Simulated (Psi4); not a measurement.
# C2F6O (SMILES FC(F)(F)OC(F)(F)F): a chain of runs

We compute a series of 16 runs (PBE0-D4/def2-SVP, UPBE0-D4/def2-SVP) of C2F6O and its partners. 

The calculation is run with Psi4 1.11.

**1. The structure to begin with**

C2F6O has 9 atoms, charge 0, and is taken as a singlet. SMILES: `FC(F)(F)OC(F)(F)F`. The shape is that of a PBE0-D4/def2-TZVP optimisation.

Bond lengths: F1–C2 1.316 Å, C2–F3 1.325 Å, C2–F4 1.324 Å, C2–O5 1.371 Å, O5–C6 1.371 Å, C6–F7 1.316 Å, C6–F8 1.324 Å, C6–F9 1.325 Å. Some angles: F1–C2–F3 109.4°, F1–C2–F4 108.9°, F1–C2–O5 106.5°, F3–C2–F4 108.3°, F3–C2–O5 112.3°, F4–C2–O5 111.4°, C2–O5–C6 120.1°, O5–C6–F7 106.5°, O5–C6–F8 111.4°, O5–C6–F9 112.3°.

**2. The energy at PBE0-D4/def2-SVP (density fitting) (run 1)**

The input, c2f6o.py:

```python
import psi4

psi4.set_memory('1600 MB')
psi4.set_num_threads(1)
psi4.core.set_output_file('psi4.out', False)

m = psi4.geometry("""
F      3.92437535    -0.72661859    -1.88925369
C      1.46975339    -0.81161847    -1.49492454
F      0.30211052     0.57315393    -3.22438299
F      0.69424758    -3.17914295    -1.72917499
O      1.07837221     0.07857481     0.90687957
C     -1.29058846     0.82467648     1.64559241
F     -1.25876547     0.92052339     4.13109249
F     -1.85213947     3.09491786     0.75555030
F     -3.06734675    -0.77444756     0.89862146
units bohr
symmetry c1
""")

psi4.set_options({
    'basis': 'def2-SVP',
})

e_tot, wfn = psi4.energy("pbe0-d4", molecule=m, return_wfn=True)
print(f'total energy {e_tot:.8f} hartree = {e_tot * 27.211386:.5f} eV')
```

Command:

```console
$ python c2f6o.py
```

psi4.out (excerpt; [...] marks lines left out):

```text
[...]
  Running in c1 symmetry.
[...]
  Nuclear repulsion =  565.577163981826175
[...]
  Multiplicity = 1
[...]
  Nalpha       = 37
  Nbeta        = 37
[...]
    Number of basis functions: 126
[...]
   @DF-RKS iter   1:  -749.05519485377135    1.12665e-01   5.91589e-03 DIIS/ADIIS
[...]
   @DF-RKS iter   8:  -749.23296954158559   -1.51052e-08   4.38073e-07 DIIS
[...]
    Orbital Energies [Eh]
    ---------------------
    Doubly Occupied:
       1A    -24.844440     2A    -24.844366     3A    -24.840104
       4A    -24.840075     5A    -24.838654     6A    -24.838564
       7A    -19.318812     8A    -10.566318     9A    -10.566298
      10A     -1.398214    11A     -1.380868    12A     -1.287551
      13A     -1.285313    14A     -1.282364    15A     -1.279505
      16A     -1.166583    17A     -0.818453    18A     -0.729962
      19A     -0.698726    20A     -0.675549    21A     -0.671842
      22A     -0.653222    23A     -0.646948    24A     -0.569378
      25A     -0.532943    26A     -0.528635    27A     -0.522913
      28A     -0.518862    29A     -0.499053    30A     -0.498823
      31A     -0.483681    32A     -0.475466    33A     -0.473811
      34A     -0.460224    35A     -0.459584    36A     -0.448609
[...]
  @DF-RKS Final Energy:  -749.23296954158559
   => Energetics <=
    Nuclear Repulsion Energy =            565.5771639818261747
    One-Electron Energy =               -2164.8627012714987359
    Two-Electron Energy =                 911.8656594351949707
    DFT Exchange-Correlation Energy =     -61.8073508851265458
    Empirical Dispersion Energy =          -0.0057408019815403
    VV10 Nonlocal Energy =                  0.0000000000000000
    Total Energy =                       -749.2329695415855895
[...]
 Multipole Moments:
 ------------------------------------------------------------------------------------
     Multipole            Electronic (a.u.)      Nuclear  (a.u.)        Total (a.u.)
 ------------------------------------------------------------------------------------
 L = 1.  Multiply by 2.5417464519 to convert [e a0] to [Debye]
 Dipole X            :         -0.5684334            0.5431886           -0.0252447
 Dipole Y            :         -0.0414243            0.0395780           -0.0018463
 Dipole Z            :         -0.4780345            0.4568062           -0.0212283
 Magnitude           :                                                    0.0330355
[...]
```

On the terminal:

```text
total energy -749.23296954 hartree = -20387.66754 eV
```

Run time: 6.6 s. Hardware: 1 thread of AMD EPYC 9R45 (Zen 5), shared host; peak memory 0.82 GiB.

**3. The distorted shape: the energy at PBE0-D4/def2-SVP (density fitting) (run 2)**

The input, c2f6o.xyz:

```xyz
9
C2F6O
F      2.045620    -0.313842    -0.809084
C      0.746690    -0.358822    -0.600414
F      0.128800     0.373968    -1.515604
F      0.336310    -1.611662    -0.724374
O      0.570650     0.041580     0.479900
C     -0.682950     0.436400     0.870810
F     -0.666110     0.487120     2.186080
F     -0.980110     1.637760     0.399820
F     -1.623170    -0.409820     0.475530
```

The input, calc.py:

```python
import psi4

psi4.set_memory('1600 MB')
psi4.set_num_threads(1)
psi4.core.set_output_file('psi4.out', False)

with open('c2f6o.xyz') as f:
    atoms = ''.join(f.readlines()[2:])
mol = psi4.geometry('0 1\n' + atoms + 'symmetry c1')

psi4.set_options({
    'basis': 'def2-SVP',
    'reference': 'rks',
})

energy_value = psi4.energy("pbe0-d4")
print('E =', round(energy_value, 9))
for k, v in sorted(psi4.core.scalar_variables().items()):
    print(f'{k:45s} {v:18.10f}')
```

Command:

```console
$ python calc.py
```

psi4.out (excerpt; [...] marks lines left out):

```text
[...]
  Running in c1 symmetry.
[...]
  Nuclear repulsion =  582.350502392746307
[...]
  Multiplicity = 1
[...]
  Nalpha       = 37
  Nbeta        = 37
[...]
    Number of basis functions: 126
[...]
   @DF-RKS iter   1:  -749.00823561126867    5.42715e-01   5.94747e-03 ADIIS/DIIS
[...]
   @DF-RKS iter   8:  -749.18529111126020   -5.41326e-08   2.75091e-07 DIIS
[...]
    Orbital Energies [Eh]
    ---------------------
    Doubly Occupied:
       1A    -24.856103     2A    -24.852386     3A    -24.851180
       4A    -24.824489     5A    -24.816893     6A    -24.815474
       7A    -19.331529     8A    -10.584221     9A    -10.539770
      10A     -1.421291    11A     -1.383606    12A     -1.298313
      13A     -1.294687    14A     -1.272332    15A     -1.266312
      16A     -1.234095    17A     -0.865931    18A     -0.731715
      19A     -0.702255    20A     -0.692287    21A     -0.690802
      22A     -0.655085    23A     -0.646104    24A     -0.566884
      25A     -0.541586    26A     -0.536517    27A     -0.521147
      28A     -0.519697    29A     -0.502971    30A     -0.496113
      31A     -0.485129    32A     -0.475881    33A     -0.472096
      34A     -0.469355    35A     -0.450346    36A     -0.443586
[...]
  @DF-RKS Final Energy:  -749.18529111126020
   => Energetics <=
    Nuclear Repulsion Energy =            582.3505023927463071
    One-Electron Energy =               -2197.8791356725005244
    Two-Electron Energy =                 928.2825277846645804
    DFT Exchange-Correlation Energy =     -61.9333584985799774
    Empirical Dispersion Energy =          -0.0058271175906800
    VV10 Nonlocal Energy =                  0.0000000000000000
    Total Energy =                       -749.1852911112601987
[...]
 Multipole Moments:
 ------------------------------------------------------------------------------------
     Multipole            Electronic (a.u.)      Nuclear  (a.u.)        Total (a.u.)
 ------------------------------------------------------------------------------------
 L = 1.  Multiply by 2.5417464519 to convert [e a0] to [Debye]
 Dipole X            :         -0.7061223            0.5523891           -0.1537332
 Dipole Y            :          0.1257925            0.0186518            0.1444442
 Dipole Z            :         -0.0914437            0.4003462            0.3089024
 Magnitude           :                                                    0.3740571
[...]
```

Standard output:

```text
E = -749.185291111
CURRENT ENERGY                                   -749.1852911113
CURRENT REFERENCE ENERGY                         -749.1852911113
DD SOLVATION ENERGY                                 0.0000000000
DFT FUNCTIONAL TOTAL ENERGY                      -749.1794639937
DFT TOTAL ENERGY                                 -749.1852911113
DFT VV10 ENERGY                                     0.0000000000
DFT XC ENERGY                                     -61.9333584986
DISPERSION CORRECTION ENERGY                       -0.0058271176
GRID ELECTRONS ALPHA                               36.9999977026
GRID ELECTRONS BETA                                36.9999977026
GRID ELECTRONS TOTAL                               73.9999954052
NUCLEAR REPULSION ENERGY                          582.3505023927
ONE-ELECTRON ENERGY                             -2197.8791356725
PBE0-D4(BJ,EEQ)ATM DISPERSION CORRECTION ENERGY      -0.0058271176
PCM POLARIZATION ENERGY                             0.0000000000
PE ENERGY                                           0.0000000000
SCF ITERATION ENERGY                             -749.1852911113
SCF ITERATIONS                                      8.0000000000
SCF TOTAL ENERGY                                 -749.1852911113
TWO-ELECTRON ENERGY                               928.2825277847
XC GRID RADIAL POINTS                              75.0000000000
XC GRID SPHERICAL POINTS                          302.0000000000
XC GRID TOTAL POINTS                           191925.0000000000
```

It took 6.6 s on 1 thread of AMD EPYC 9R45 (Zen 5), shared host; peak memory 0.83 GiB.

Runs 3 to 4 aren't shown in full; the table further down has their settings and results.

**4. The distorted shape: a single-point energy at UPBE0-D4/def2-SVP (density fitting) (run 5)**

The input, input.dat:

```
memory 1.6 GB

molecule {
  0 1
  F      4.04180104    -0.99370114    -2.60986296
  C      1.58717908    -1.07870103    -2.21553381
  F      0.41953621     0.30607138    -3.94499226
  F      0.81167328    -3.44622550    -2.44978426
  O      1.07837221     0.07857481     0.90687957
  C     -1.29058846     0.82467648     1.64559241
  F     -1.25876547     0.92052339     4.13109249
  F     -1.85213947     3.09491786     0.75555030
  F     -3.06734675    -0.77444756     0.89862146
  units bohr
  symmetry c1
}

set basis def2-SVP
set reference uks
set guess_mix true

set reference uhf
set stability_analysis follow
set max_attempts 5
energy('scf')
set reference uks
set stability_analysis none
set guess read
set guess_mix false

e, wfn = energy('pbe0-d4', return_wfn=True)
```

Command:

```console
$ psi4 input.dat output.dat -n 1
```

output.dat (excerpt; [...] marks lines left out):

```text
[...]
  Running in c1 symmetry.
[...]
  Nuclear repulsion =  537.701135521321248
[...]
  Multiplicity = 1
[...]
  Nalpha       = 37
  Nbeta        = 37
[...]
    Number of basis functions: 126
[...]
   @DF-UHF iter   1:  -746.28234546274177   -8.34153e-01   6.81832e-03 DIIS/ADIIS
[...]
   @DF-UKS iter   8:  -749.17415495556861   -8.46751e-09   8.65306e-08 DIIS
[...]
   @S^2 Observed:                2.502176244E-10
[...]
  @DF-UKS Final Energy:  -749.17415495556861
   => Energetics <=
    Nuclear Repulsion Energy =            537.7011355213212482
    One-Electron Energy =               -2109.6295602448130921
    Two-Electron Energy =                 884.4386098481024874
    DFT Exchange-Correlation Energy =     -61.6789361201392481
    Empirical Dispersion Energy =          -0.0054039600400228
    VV10 Nonlocal Energy =                  0.0000000000000000
    Total Energy =                       -749.1741549555686106
[...]
 Multipole Moments:
 ------------------------------------------------------------------------------------
     Multipole            Electronic (a.u.)      Nuclear  (a.u.)        Total (a.u.)
 ------------------------------------------------------------------------------------
 L = 1.  Multiply by 2.5417464519 to convert [e a0] to [Debye]
 Dipole X            :         -0.3215136            0.5247880            0.2032744
 Dipole Y            :         -0.3338878            0.0814298           -0.2524580
 Dipole Z            :         -1.1678503            0.5697256           -0.5981247
 Magnitude           :                                                    0.6803004
[...]
```

It took 14 s on 1 thread of AMD EPYC 9R45 (Zen 5), shared host; peak memory 0.81 GiB.

Runs 6 to 15 aren't shown in full; the table further down has their settings and results.

(Continued in part 2 of 2.)
